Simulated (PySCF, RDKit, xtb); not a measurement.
# CHBrSn: from the formula to a structure

Task: start from the formula CHBrSn, draw up candidate structures, narrow them down in stages, and characterise the one that lies lowest at 298.15 K.

Plan: many cheap relaxations first (GFN2-xTB), then density-functional screening, relaxation at PBE0-D3(BJ)/def2-SVP, vibrations (at GFN2-xTB) and a final energy. The numbers are computed, not measured.

1 further run of the same task is left out (set aside as unsound or not needed).

**1. Drawing up candidates**

All bonding patterns within simple valence rules are listed by program: one Lewis structure each, at most two rings and one unusual centre or charged pair. O–O, O–halogen and N–halogen bonds and N–N–N chains are not drawn. That gives 5 candidates.

| label | SMILES | spin |
| --- | --- | --- |
| c006 | Br[CH]=[Sn] | triplet |
| c227 | Br[CH]=[Sn] | singlet |
| c541 | [C+]#[SnH-][Br] | singlet |
| c701 | Br[C]#[SnH] | singlet |
| c840 | [CH]#[Sn][Br] | singlet |

Candidates are built by distance geometry, with a force field where one applies, in up to four conformers (letters a to d). 10 starts with atoms placed at random are added, to find patterns that the rules miss.

**2. Search with GFN2-xTB**

All 16 starts are relaxed the same way. One of them, c955 (atoms placed at random), in full:

The input, start.xyz:

```xyz
4
c955
C     -0.051690     0.530530    -1.412970
Br    -1.073180     0.593570     1.470700
Sn     1.601450     0.876330     0.584670
H      0.295450     1.188990     1.467380
```

On the command line:

```
$ xtb start.xyz --gfn 2 --opt
```

The program printed, shortened:

```text
* xtb version 6.7.1
[...]
          :  # basis functions                  25          :
[...]
          :  # electrons                        16          :
[...]
          :  Hamiltonian                  GFN2-xTB          :
[...]
          :  net charge                          0          :
          :  unpaired electrons                  0          :
[...]
   *** convergence criteria satisfied after 31 iterations ***
[...]
   *** GEOMETRY OPTIMIZATION CONVERGED AFTER 26 ITERATIONS ***
[...]
   *** convergence criteria satisfied after 3 iterations ***
[...]
         ::                     SUMMARY                     ::
         :::::::::::::::::::::::::::::::::::::::::::::::::::::
         :: total energy              -8.660915245873 Eh    ::
         :: gradient norm              0.004509000964 Eh/a0 ::
         :: HOMO-LUMO gap              2.038785884913 eV    ::
         ::.................................................::
         :: SCC energy                -8.700315712311 Eh    ::
         :: -> isotropic ES            0.012882886677 Eh    ::
         :: -> anisotropic ES          0.005427343746 Eh    ::
         :: -> anisotropic XC          0.000539382107 Eh    ::
         :: -> dispersion             -0.002678818478 Eh    ::
         :: repulsion energy           0.039400466438 Eh    ::
         :: add. restraining           0.000000000000 Eh    ::
         :: total charge              -0.000000000000 e     ::
         :::::::::::::::::::::::::::::::::::::::::::::::::::::
[...]
         8        2.0000           -0.3125176              -8.5040 (HOMO)
         9                         -0.2375936              -6.4653 (LUMO)
[...]
          | TOTAL ENERGY               -8.660915245873 Eh   |
          | GRADIENT NORM               0.004509000964 Eh/α |
          | HOMO-LUMO GAP               2.038785884913 eV   |
           -------------------------------------------------
[...]
```

**3. Distinct minima at GFN2-xTB**

16 of the 16 relaxations converged; the search merged 11 into others by its test of bonds and energy. 5 distinct structures remain:

| label | start | SMILES after | spin | energy (kcal/mol) |
| --- | --- | --- | --- | --- |
| c599 | random and drawn | [CH]1[Br][Sn]1 ‡ | singlet | 0.0 |
| c840a | drawn | [CH]#[Sn][Br] | singlet | 12.7 |
| c006b | drawn | [Br][CH][Sn] ‡ | triplet | 35.9 |
| c541a | drawn | [C][SnH][Br] ‡ | singlet | 71.0 |
| c955 | random | [BrH][C][Sn] ‡ | singlet | 73.3 |

‡ marks the bonded skeleton alone, with all bonds drawn single: no Lewis structure was assigned that passes a check against the bond lengths.

GFN2-xTB has no spin polarisation, so it can't rank spin states and is rough for open shells.

**4. Second filter: single points**

A choice of the minima (the low ones first, few conformers of a pattern, up to a cap) and the lowest that fell apart get a single point at r2SCAN-D4/def2-SVP on the tight-binding geometry, and one at HF/STO-3G for comparison. Some singlets are also tried as triplets at the same geometry (label ending in t). The first, c599:

The input, calc.py:

```python
# CHBrSn
from pyscf import gto, dft

system = gto.M(
    atom=[
    ('C', (-0.072464, 0.399836, -0.294141)),
    ('Br', (-1.163979, -0.446092, 1.216876)),
    ('Sn', (-1.790678, 0.390073, -1.346451)),
    ('H', (0.940830, 0.509182, 0.057276)),
],
    max_memory=3720,
    ecp={'Sn': 'def2-svp'},
    charge=0,
    basis='def2-svp',
    verbose=3,
)

ks = dft.RKS(system, xc='r2scan')
ks = ks.density_fit(auxbasis='def2-universal-jkfit')
ks.max_cycle = 100
ks.disp = 'd4'
ks.grids.level = 3
ks.conv_tol = 1e-09
ks.kernel()
if not ks.converged:
    ks = ks.newton().run(ks.mo_coeff, ks.mo_occ)

energy = ks.e_tot
print('E = %.10f Eh' % energy)
```

On the command line:

```
$ OMP_NUM_THREADS=2 python calc.py
```

The program printed:

```text
<dir> SyntaxWarning: invalid escape sequence '\W'
  S = {(paw_set(r)[0], bool(re.search(r"spin_orbit\W+true|paw_fr", str((r.get("files") or {}).get("input") or "")) or re.search("(?i)spin.orbit\W+(value\W+)?(true|yes)|value\W+spin-orbit", json.dumps(r.get("inputs"), default=str)))) for r in records}
converged SCF energy = -2826.79637085586
E = -2826.7963708559 Eh
```

Run time: 6.9 s. Hardware: 2 threads of Intel Xeon Platinum 8488C (Sapphire Rapids), shared host; peak memory 0.36 GiB.

Relative energies in kcal/mol, each column from its lowest structure that stays in one piece:

| label | SMILES | spin | GFN2-xTB | HF/STO-3G | r2SCAN-D4/def2-SVP |
| --- | --- | --- | --- | --- | --- |
| c599 | [CH]1[Br][Sn]1 ‡ | singlet | 0.0 | 14.4 | 0.0 |
| c006b | [Br][CH][Sn] ‡ | triplet | 35.9 | 0.0 | 8.4 |
| c840at | [CH]#[Sn][Br] | triplet | – | – | 17.1 |
| c840a | [CH]#[Sn][Br] | singlet | 12.7 | 39.6 | 23.1 |
| c599t | [CH]1[Br][Sn]1 ‡ | triplet | – | – | 31.5 |
| c541a | [C][SnH][Br] ‡ | singlet | 71.0 | 86.6 | 85.2 |

‡ marks the bonded skeleton alone, with all bonds drawn single: no Lewis structure was assigned that passes a check against the bond lengths.

**5. A second relaxation of flagged starts**

The search flagged some starts as rearranged, broken or without a Lewis structure after GFN2-xTB; these are relaxed at r2SCAN-D4/def2-SVP instead (label ending in r). The first, c701ar:

The input, geometry.xyz:

```xyz
4
CHBrSn
C     -1.755297     1.294944    -0.262782
Br    -2.478019     0.857788     1.422432
Sn    -1.043649     1.646644    -1.905108
H     -0.421201     1.972291    -3.505395
```

The input, calc.py:

```python
# Br[C]#[SnH]
from pyscf import gto, dft
from pyscf.geomopt.geometric_solver import kernel as optimise

mol = gto.M(
    atom='geometry.xyz',
    max_memory=3720,
    ecp={'Sn': 'def2-svp'},
    verbose=3,
    basis='def2-svp',
)

calc0 = dft.RKS(mol, xc='r2scan')
calc0 = calc0.density_fit(auxbasis='def2-universal-jkfit')
calc0.max_cycle = 100
calc0.conv_tol = 1e-09
calc0.grids.level = 3
calc0.disp = 'd4'
converged, mol_eq = optimise(calc0, maxsteps=120, convergence_set='GAU')
print('converged:', converged)
print(mol_eq.tostring())

calc0.reset(mol_eq)
mol = mol_eq
calc0.kernel()
if not calc0.converged:
    calc0 = calc0.newton().run(calc0.mo_coeff, calc0.mo_occ)
energy = calc0.e_tot
print(f'total energy: {energy:.8f} hartree')
```

On the command line:

```
$ OMP_NUM_THREADS=2 python calc.py
```

The program printed:

```text
<dir> SyntaxWarning: invalid escape sequence '\W'
  S = {(paw_set(r)[0], bool(re.search(r"spin_orbit\W+true|paw_fr", str((r.get("files") or {}).get("input") or "")) or re.search("(?i)spin.orbit\W+(value\W+)?(true|yes)|value\W+spin-orbit", json.dumps(r.get("inputs"), default=str)))) for r in records}

#|     Arguments passed to driver run_optimizer():      |#
convergence_set           GAU
maxiter                   120
----------------------------------------------------------
Custom engine selected.
Bonds will be generated from interatomic distances less than 1.20 times sum of covalent radii
12 internal coordinates being used (instead of 12 Cartesians)
Internal coordinate system (atoms numbered from 1):
Distance 1-2
Distance 1-3
Distance 3-4
LinearAngleX 2-1-3
LinearAngleY 2-1-3
LinearAngleX 1-3-4
LinearAngleY 1-3-4
Translation-X 1-4
Translation-Y 1-4
Translation-Z 1-4
Rotation-A 1-4
Rotation-B 1-4
Rotation-C 1-4
> ===== Optimization Info: ====
> Job type: Energy minimization
> Maximum number of optimization cycles: 120
> Initial / maximum trust radius (Angstrom): 0.100 / 0.300
> Convergence Criteria:
> Will converge when all 5 criteria are reached:
>  |Delta-E| < 1.00e-06
>  RMS-Grad  < 3.00e-04
>  Max-Grad  < 4.50e-04
>  RMS-Disp  < 1.20e-03
>  Max-Disp  < 1.80e-03
> === End Optimization Info ===

Geometry optimization cycle 1
Cartesian coordinates (Angstrom)
 Atom        New coordinates             dX        dY        dZ
   C  -1.755297   1.294944  -0.262782    0.000000 -0.000000  0.000000
  Br  -2.478019   0.857788   1.422432    0.000000  0.000000  0.000000
  Sn  -1.043649   1.646644  -1.905108    0.000000  0.000000  0.000000
   H  -0.421201   1.972291  -3.505395    0.000000  0.000000  0.000000

WARN: Mole.unit (angstrom) is changed to Bohr

converged SCF energy = -2826.67640562947
--------------- DFRKS_Scanner gradients ---------------
         x                y                z
0 C     0.0191520542     0.0089058527    -0.0365383094
1 Br    -0.0153453017    -0.0088618353     0.0329402157
2 Sn    -0.0151458870    -0.0043199080     0.0301480730
3 H     0.0112032886     0.0042432141    -0.0262061770
----------------------------------------------
cycle 1: E = -2826.67640563  dE = -2826.68  norm(grad) = 0.0718852
Step    0 : Gradient = 3.594e-02/4.220e-02 (rms/max) Energy = -2826.6764056295
Hessian Eigenvalues: 5.00000e-02 5.00000e-02 5.00000e-02 ... 2.40831e-01 2.43060e-01 2.50000e-01

Geometry optimization cycle 2
Cartesian coordinates (Angstrom)
 Atom        New coordinates             dX        dY        dZ
   C  -1.757428   1.290443  -0.281748   -0.002131 -0.004501 -0.018966
  Br  -2.434066   0.890319   1.324609    0.043953  0.032531 -0.097823
  Sn  -1.024522   1.634301  -1.928306    0.019127 -0.012343 -0.023198
   H  -0.476400   1.957987  -3.379963   -0.055199 -0.014304  0.125432
converged SCF energy = -2826.682731617
--------------- DFRKS_Scanner gradients ---------------
         x                y                z
0 C     0.0024098657    -0.0024575168     0.0049923366
1 Br    -0.0008711121     0.0005095446    -0.0016157646
2 Sn     0.0030325865     0.0070764404    -0.0200706048
3 H    -0.0046513545    -0.0051095732     0.0168981620
----------------------------------------------
cycle 2: E = -2826.68273162  dE = -0.00632599  norm(grad) = 0.0289101
Step    1 : Displace = 9.048e-02/1.413e-01 (rms/max) Trust = 1.000e-01 (=) Grad = 1.446e-02/2.150e-02 (rms/max) E (change) = -2826.6827316170 (-6.326e-03) Quality = 0.791
Hessian Eigenvalues: 4.99885e-02 5.00000e-02 5.00000e-02 ... 2.41372e-01 2.47612e-01 2.50285e-01

Geometry optimization cycle 3
Cartesian coordinates (Angstrom)
[... 5 lines left out ...]
converged SCF energy = -2826.68385964945
[... 18 lines left out ...]
converged SCF energy = -2826.68528248761
[... 19 lines left out ...]
converged SCF energy = -2826.68874503584
[... 19 lines left out ...]
converged SCF energy = -2826.69605420043
[... 19 lines left out ...]
converged SCF energy = -2826.70749338794
[... 19 lines left out ...]
converged SCF energy = -2826.71805180483
[... 18 lines left out ...]
converged SCF energy = -2826.72400416907
[... 19 lines left out ...]
converged SCF energy = -2826.72562167438
[... 18 lines left out ...]
converged SCF energy = -2826.7260589875
[... 18 lines left out ...]
converged SCF energy = -2826.72637683794
[... 18 lines left out ...]
converged SCF energy = -2826.72648808954
[... 18 lines left out ...]
converged SCF energy = -2826.72660937929
[... 18 lines left out ...]
converged SCF energy = -2826.72674897808
[... 18 lines left out ...]
converged SCF energy = -2826.72707988982
[... 19 lines left out ...]
converged SCF energy = -2826.72721980981
[... 19 lines left out ...]
converged SCF energy = -2826.72756145382
[... 19 lines left out ...]
converged SCF energy = -2826.72915969082
[... 19 lines left out ...]
converged SCF energy = -2826.75203035132
[... 19 lines left out ...]
converged SCF energy = -2826.70403299418
[... 19 lines left out ...]
converged SCF energy = -2826.76948022835
[... 18 lines left out ...]
converged SCF energy = -2826.76301978775
[... 9 lines left out ...]
Failed inverse iteration - checking coordinate system
[... 20 lines left out ...]
converged SCF energy = -2826.72162155647
[... 18 lines left out ...]
converged SCF energy = -2826.7555101204
[... 18 lines left out ...]
converged SCF energy = -2826.78794019191
[... 18 lines left out ...]
converged SCF energy = -2826.7927165664
[... 18 lines left out ...]
converged SCF energy = -2826.79467689931
[... 18 lines left out ...]
converged SCF energy = -2826.79701164427
[... 18 lines left out ...]
converged SCF energy = -2826.79926296082
[... 18 lines left out ...]
converged SCF energy = -2826.80090850133
[... 18 lines left out ...]
converged SCF energy = -2826.8011295346
[... 18 lines left out ...]
converged SCF energy = -2826.80127893731
[... 11 lines left out ...]
Geometry optimization cycle 34
Cartesian coordinates (Angstrom)
 Atom        New coordinates             dX        dY        dZ
   C  -1.575195   1.485251  -1.355094   -0.004877  0.003201 -0.015288
  Br  -2.057132   1.209627   0.497711    0.021148  0.000872 -0.007552
  Sn   0.436978   1.341075  -1.492654    0.001145 -0.002271  0.017746
   H  -2.458757   1.669571  -1.977755   -0.009990 -0.000285 -0.004748
converged SCF energy = -2826.80131850324
--------------- DFRKS_Scanner gradients ---------------
         x                y                z
0 C    -0.0001960740    -0.0001695735     0.0002523982
1 Br    -0.0000426322    -0.0000256061     0.0001377771
2 Sn    -0.0001460351     0.0000780278    -0.0001040309
3 H     0.0002338158     0.0000813205    -0.0001336899
----------------------------------------------
cycle 34: E = -2826.8013185  dE = -3.95659e-05  norm(grad) = 0.000519378
Step   33 : Displace = 1.712e-02/2.020e-02 (rms/max) Trust = 3.000e-01 (=) Grad = 2.597e-04/3.618e-04 (rms/max) E (change) = -2826.8013185032 (-3.957e-05) Quality = 1.162
Hessian Eigenvalues: 1.28229e-02 4.66561e-02 4.87700e-02 ... 2.47298e-01 2.74043e-01 7.00048e-01

Geometry optimization cycle 35
Cartesian coordinates (Angstrom)
 Atom        New coordinates             dX        dY        dZ
   C  -1.575053   1.488919  -1.369704    0.000142  0.003669 -0.014609
  Br  -2.039971   1.211598   0.490726    0.017161  0.001971 -0.006985
  Sn   0.438199   1.339268  -1.477035    0.001222 -0.001807  0.015619
   H  -2.465083   1.668266  -1.985245   -0.006327 -0.001304 -0.007490
converged SCF energy = -2826.80132139586
--------------- DFRKS_Scanner gradients ---------------
         x                y                z
0 C    -0.0001309519    -0.0000815565     0.0004532956
1 Br     0.0001816261    -0.0000359401    -0.0000703680
2 Sn    -0.0000463763     0.0000006352     0.0000888721
3 H    -0.0001575078     0.0000799403    -0.0003253128
----------------------------------------------
cycle 35: E = -2826.8013214  dE = -2.89262e-06  norm(grad) = 0.000644659
Step   34 : Displace = 1.422e-02/1.683e-02 (rms/max) Trust = 3.000e-01 (=) Grad = 3.223e-04/4.788e-04 (rms/max) E (change) = -2826.8013213959 (-2.893e-06) Quality = 0.355
Hessian Eigenvalues: 1.35611e-02 4.56614e-02 4.83439e-02 ... 2.57049e-01 2.75649e-01 6.99145e-01

Geometry optimization cycle 36
Cartesian coordinates (Angstrom)
 Atom        New coordinates             dX        dY        dZ
   C  -1.572628   1.489377  -1.370850    0.002425  0.000458 -0.001146
  Br  -2.040388   1.212675   0.489263   -0.000416  0.001077 -0.001463
  Sn   0.440561   1.339414  -1.480961    0.002362  0.000146 -0.003926
   H  -2.462714   1.668221  -1.985206    0.002369 -0.000045  0.000039
converged SCF energy = -2826.80132280854
--------------- DFRKS_Scanner gradients ---------------
         x                y                z
0 C    -0.0003319306     0.0000344038    -0.0000187222
1 Br     0.0000270003    -0.0000457215     0.0000452337
2 Sn     0.0000077302    -0.0000028032     0.0000518744
3 H     0.0001432450    -0.0000222536     0.0000688381
----------------------------------------------
cycle 36: E = -2826.80132281  dE = -1.41268e-06  norm(grad) = 0.000380906
Step   35 : Displace = 1.877e-03/2.430e-03 (rms/max) Trust = 3.000e-01 (=) Grad = 1.905e-04/3.342e-04 (rms/max) E (change) = -2826.8013228085 (-1.413e-06) Quality = 0.862
Hessian Eigenvalues: 1.31044e-02 2.39045e-02 4.70836e-02 ... 2.69944e-01 3.54868e-01 6.42061e-01

Geometry optimization cycle 37
Cartesian coordinates (Angstrom)
 Atom        New coordinates             dX        dY        dZ
   C  -1.567181   1.490510  -1.375014    0.005446  0.001133 -0.004164
  Br  -2.037972   1.215428   0.484978    0.002416  0.002754 -0.004285
  Sn   0.445879   1.339303  -1.486577    0.005318 -0.000111 -0.005617
   H  -2.458355   1.668594  -1.988095    0.004359  0.000373 -0.002889
converged SCF energy = -2826.80132261343
--------------- DFRKS_Scanner gradients ---------------
         x                y                z
0 C    -0.0000477533     0.0000749296    -0.0002251477
1 Br    -0.0001429387    -0.0000484112     0.0001180464
2 Sn     0.0000433688    -0.0000098263     0.0000266399
3 H    -0.0000071800    -0.0000521821     0.0002292123
----------------------------------------------
cycle 37: E = -2826.80132261  dE = 1.95113e-07  norm(grad) = 0.000391531
Step   36 : Displace = 1.604e-03/2.021e-03 (rms/max) Trust = 3.000e-01 (=) Grad = 1.958e-04/2.420e-04 (rms/max) E (change) = -2826.8013226134 (+1.951e-07) Quality = -0.116
Hessian Eigenvalues: 6.12290e-03 1.67360e-02 4.69912e-02 ... 2.87374e-01 3.45309e-01 9.76358e-01

Geometry optimization cycle 38
Cartesian coordinates (Angstrom)
 Atom        New coordinates             dX        dY        dZ
   C  -1.560066   1.491977  -1.381587    0.007115  0.001467 -0.006573
  Br  -2.032581   1.219437   0.478585    0.005391  0.004009 -0.006393
  Sn   0.452718   1.338969  -1.492798    0.006839 -0.000334 -0.006220
   H  -2.451893   1.669503  -1.993884    0.006463  0.000909 -0.005789
converged SCF energy = -2826.8013216527
--------------- DFRKS_Scanner gradients ---------------
         x                y                z
0 C     0.0001726559     0.0000912238    -0.0003339179
1 Br    -0.0002313465    -0.0000433019     0.0001211294
2 Sn    -0.0000044709    -0.0000101778     0.0000232587
3 H    -0.0000918654    -0.0000720788     0.0003395538
----------------------------------------------
cycle 38: E = -2826.80132165  dE = 9.60723e-07  norm(grad) = 0.000591014
Step   37 : Displace = 7.477e-04/9.453e-04 (rms/max) Trust = 8.020e-04 (-) Grad = 2.955e-04/3.868e-04 (rms/max) E (change) = -2826.8013216527 (+9.607e-07) Quality = -0.454
Hessian Eigenvalues: 6.12290e-03 1.67360e-02 4.69912e-02 ... 2.87374e-01 3.45309e-01 9.76358e-01
Converged! =D

converged: True
C          -1.56006635        1.49197727       -1.38158689
Br         -2.03258099        1.21943710        0.47858465
Sn          0.45271822        1.33896880       -1.49279765
H          -2.45189250        1.66950326       -1.99388395
converged SCF energy = -2826.80132165144
total energy: -2826.80132165 hartree
```

Wall time 3.1 min (2 threads of Intel Xeon Platinum 8488C (Sapphire Rapids), shared host); peak memory 0.73 GiB.

Energies at r2SCAN-D4/def2-SVP after that relaxation, from the lowest structure of the screen (which was not relaxed at this level):

| label | SMILES | spin | energy (kcal/mol) |
| --- | --- | --- | --- |
| c701ar | Br[CH]=[Sn] | singlet | -3.1 |

(Part 1 of 3 ends here.)
